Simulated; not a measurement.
# An O vacancy in wurtzite ZnO, 95 atoms, charge +2

How high is the barrier for this jump? The start is relaxed, a band joins it to the far end, and PBEsol and HSE06 are the levels used.

Method: density functional theory, PAW datasets, plane waves.

### Step 1. The system as built

95 atoms (48 Zn, 47 O); a = 9.690 Å, b = 11.189 Å, c = 10.429 Å, α = 90.00°, β = 90.00°, γ = 90.00°. All atoms were shaken off their sites by about 0.02 Å along each axis; atoms next to an added one may be pushed further to make room. Defect site 1: (0.500, 0.583, 0.439).

Steps to follow: (2) PBEsol relaxation at the single k point (¼, ¼, ¼), on 1 × NVIDIA H100 80GB HBM3 with 4 threads of AMD EPYC 7R13; (3) HSE06 single point at the single k point (¼, ¼, ¼), on 1 × NVIDIA H100 80GB HBM3 with 4 threads of AMD EPYC 7R13; (4) PBEsol band at the single k point (¼, ¼, ¼), on 1 × NVIDIA H100 80GB HBM3 with 4 threads of AMD EPYC 7R13; (5) HSE06 single point at the single k point (¼, ¼, ¼), on 1 × NVIDIA H100 80GB HBM3 with 4 threads of AMD EPYC 7R13.

### Step 2. Relaxing the atoms with PBEsol

in.yaml

```yaml
crystal:
  lattice:
    - [9.689772, 0.000000, 0.000000]
    - [0.000000, 11.188785, 0.000000]
    - [0.000000, 0.000000, 10.429038]
  atoms:
    - { symbol: Zn, position: [0.165899, 0.086090, 0.246620] }
    - { symbol: Zn, position: [0.166811, 0.083004, 0.748326] }
    - { symbol: Zn, position: [0.000313, 0.331278, 0.246391] }
    - { symbol: Zn, position: [0.999388, 0.330588, 0.751722] }
    - { symbol: Zn, position: [0.503573, 0.081657, 0.251623] }
    - { symbol: Zn, position: [0.499630, 0.085306, 0.748098] }
    - { symbol: Zn, position: [0.337612, 0.335585, 0.250577] }
    - { symbol: Zn, position: [0.330119, 0.334980, 0.749462] }
    - { symbol: Zn, position: [0.165028, 0.582471, 0.250103] }
    - { symbol: Zn, position: [0.168210, 0.584289, 0.751043] }
    - { symbol: Zn, position: [0.000559, 0.833790, 0.251488] }
    - { symbol: Zn, position: [0.000319, 0.831109, 0.749697] }
    - { symbol: Zn, position: [0.834024, 0.085329, 0.248994] }
    - { symbol: Zn, position: [0.833618, 0.081198, 0.751805] }
    - { symbol: Zn, position: [0.663873, 0.329744, 0.247345] }
    - { symbol: Zn, position: [0.665811, 0.333228, 0.750444] }
    - { symbol: Zn, position: [0.501639, 0.583614, 0.250247] }
    - { symbol: Zn, position: [0.501493, 0.581147, 0.748165] }
    - { symbol: Zn, position: [0.330518, 0.831803, 0.249550] }
    - { symbol: Zn, position: [0.333209, 0.830825, 0.753922] }
    - { symbol: Zn, position: [0.832562, 0.584761, 0.250991] }
    - { symbol: Zn, position: [0.832907, 0.583843, 0.749559] }
    - { symbol: Zn, position: [0.669765, 0.833894, 0.247792] }
    - { symbol: Zn, position: [0.668011, 0.833237, 0.747933] }
    - { symbol: Zn, position: [0.000135, 0.167409, 0.498230] }
    - { symbol: Zn, position: [0.998075, 0.164761, 0.000129] }
    - { symbol: Zn, position: [0.333307, 0.163308, 0.497763] }
    - { symbol: Zn, position: [0.333567, 0.166831, 0.995679] }
    - { symbol: Zn, position: [0.170096, 0.417031, 0.498935] }
    - { symbol: Zn, position: [0.167084, 0.417944, 0.999960] }
    - { symbol: Zn, position: [0.000838, 0.664298, 0.498894] }
    - { symbol: Zn, position: [0.998152, 0.662834, 0.000422] }
    - { symbol: Zn, position: [0.666775, 0.168128, 0.501842] }
    - { symbol: Zn, position: [0.671688, 0.165267, 0.998764] }
    - { symbol: Zn, position: [0.502628, 0.419105, 0.500712] }
    - { symbol: Zn, position: [0.499597, 0.419151, 0.001847] }
    - { symbol: Zn, position: [0.333687, 0.667078, 0.498072] }
    - { symbol: Zn, position: [0.332833, 0.667334, 0.002652] }
    - { symbol: Zn, position: [0.169592, 0.914532, 0.499294] }
    - { symbol: Zn, position: [0.165534, 0.916356, 0.999905] }
    - { symbol: Zn, position: [0.836971, 0.418232, 0.498195] }
    - { symbol: Zn, position: [0.834568, 0.415812, 0.998881] }
    - { symbol: Zn, position: [0.667836, 0.670398, 0.502191] }
    - { symbol: Zn, position: [0.667271, 0.665323, 0.998469] }
    - { symbol: Zn, position: [0.501837, 0.920918, 0.500867] }
    - { symbol: Zn, position: [0.495101, 0.917275, 0.994888] }
    - { symbol: Zn, position: [0.833038, 0.918925, 0.498176] }
    - { symbol: Zn, position: [0.835910, 0.917347, 0.001300] }
    - { symbol: O, position: [0.998931, 0.165717, 0.190380] }
    - { symbol: O, position: [0.001124, 0.164194, 0.688299] }
    - { symbol: O, position: [0.330945, 0.167595, 0.187716] }
    - { symbol: O, position: [0.332187, 0.165950, 0.688608] }
    - { symbol: O, position: [0.168542, 0.417060, 0.189192] }
    - { symbol: O, position: [0.164785, 0.414632, 0.690096] }
    - { symbol: O, position: [0.000145, 0.666114, 0.187385] }
    - { symbol: O, position: [0.000020, 0.669177, 0.688154] }
    - { symbol: O, position: [0.671746, 0.167283, 0.188755] }
    - { symbol: O, position: [0.663721, 0.163151, 0.689616] }
    - { symbol: O, position: [0.502023, 0.417619, 0.190999] }
    - { symbol: O, position: [0.503333, 0.415481, 0.691025] }
    - { symbol: O, position: [0.333965, 0.667344, 0.190234] }
    - { symbol: O, position: [0.329454, 0.669395, 0.692919] }
    - { symbol: O, position: [0.166974, 0.917622, 0.184990] }
    - { symbol: O, position: [0.165682, 0.916026, 0.691014] }
    - { symbol: O, position: [0.832797, 0.417135, 0.189625] }
    - { symbol: O, position: [0.836326, 0.413188, 0.686702] }
    - { symbol: O, position: [0.664014, 0.665480, 0.185417] }
    - { symbol: O, position: [0.665592, 0.665874, 0.688305] }
    - { symbol: O, position: [0.501533, 0.916042, 0.188270] }
    - { symbol: O, position: [0.503213, 0.918581, 0.690452] }
    - { symbol: O, position: [0.835311, 0.914892, 0.188099] }
    - { symbol: O, position: [0.830115, 0.918958, 0.687907] }
    - { symbol: O, position: [0.163870, 0.084998, 0.439394] }
    - { symbol: O, position: [0.164288, 0.083982, 0.939641] }
    - { symbol: O, position: [0.999182, 0.334799, 0.438259] }
    - { symbol: O, position: [0.000236, 0.332843, 0.938937] }
    - { symbol: O, position: [0.499951, 0.083059, 0.437394] }
    - { symbol: O, position: [0.498155, 0.084185, 0.942344] }
    - { symbol: O, position: [0.335264, 0.333963, 0.438300] }
    - { symbol: O, position: [0.332298, 0.334936, 0.937856] }
    - { symbol: O, position: [0.166746, 0.585394, 0.438968] }
    - { symbol: O, position: [0.165213, 0.582799, 0.936655] }
    - { symbol: O, position: [0.998938, 0.831195, 0.439719] }
    - { symbol: O, position: [0.999644, 0.830938, 0.938129] }
    - { symbol: O, position: [0.834463, 0.082301, 0.438597] }
    - { symbol: O, position: [0.836551, 0.084871, 0.937805] }
    - { symbol: O, position: [0.666557, 0.328463, 0.435424] }
    - { symbol: O, position: [0.669469, 0.331391, 0.938746] }
    - { symbol: O, position: [0.498197, 0.579840, 0.939086] }
    - { symbol: O, position: [0.335296, 0.836318, 0.440350] }
    - { symbol: O, position: [0.330307, 0.834026, 0.934046] }
    - { symbol: O, position: [0.830691, 0.582770, 0.440484] }
    - { symbol: O, position: [0.833830, 0.582799, 0.940111] }
    - { symbol: O, position: [0.668421, 0.833703, 0.438664] }
    - { symbol: O, position: [0.666053, 0.833516, 0.937548] }
  symmetry: { detect: false }
kpoints:
  mp_grid: { grid: [1, 1, 1], shift: [0.25, 0.25, 0.25] }
hamiltonian:
  xc: pbesol
total_charge: 2
scf:
  occupations: { method: fermi_dirac, width: 0.01 }
relax:
  f_tol: 0.03
  max_steps: 80
  escape_saddle: false
  adjacent_minimum: "off"
output:
  forces: true
  eigenvalues: true
  populations: true
  charged_corrections: { epsilon: 8.3 }
```

The run is started by

```bash
> dft run in.yaml --threads 4 --pin off --max-ram 42750MiB --runs-dir r --events-out ev --progress --plain --backend cuda --devices 0, --max-vram 37GiB
```

Further steps of the session: HSE06 single point; Elastic band between the two sites; Single point with HSE06.

Q: Predict the outcome of this session. Wanted: for each run, top filled to lowest empty.

**Answer**, as computed:

| level | time | top filled to lowest empty (eV) |
| --- | --- | --- |
| PBEsol, relaxation | 12 s (GPU) | 1.58 |
| HSE06 | 67 s (GPU) | 3.18 |
| HSE06, at the band's top | 73 s (GPU) | 3.17 |

| quantity | value |
| --- | --- |
| relaxation | 7 recorded steps, 2.10 eV gained |
| largest shift | 0.49 Å (Zn35 and others alike) |
| barrier forwards, backwards | 1.45, 1.45 eV |
| jump | O by 3.24 Å |
| band iterations | 15 |
| top less start by HSE06 | 1.61 eV |

The relaxation lowers the energy by 2.10 eV; the largest shift is 0.49 Å (Zn35 and others alike). The PBEsol barrier is 1.45 eV forwards and 1.45 eV back, about 56 times kT at 300 K, without charge corrections. The cell's size and k points aren't converged for it. The top is a first-order saddle. On the same two geometries HSE06 gives 1.61 eV. At the same k points, PBEsol gives a spacing 1.60 eV smaller than the 3.18 eV of HSE06. In a defect cell this spacing can involve defect levels, so it need not be the gap.
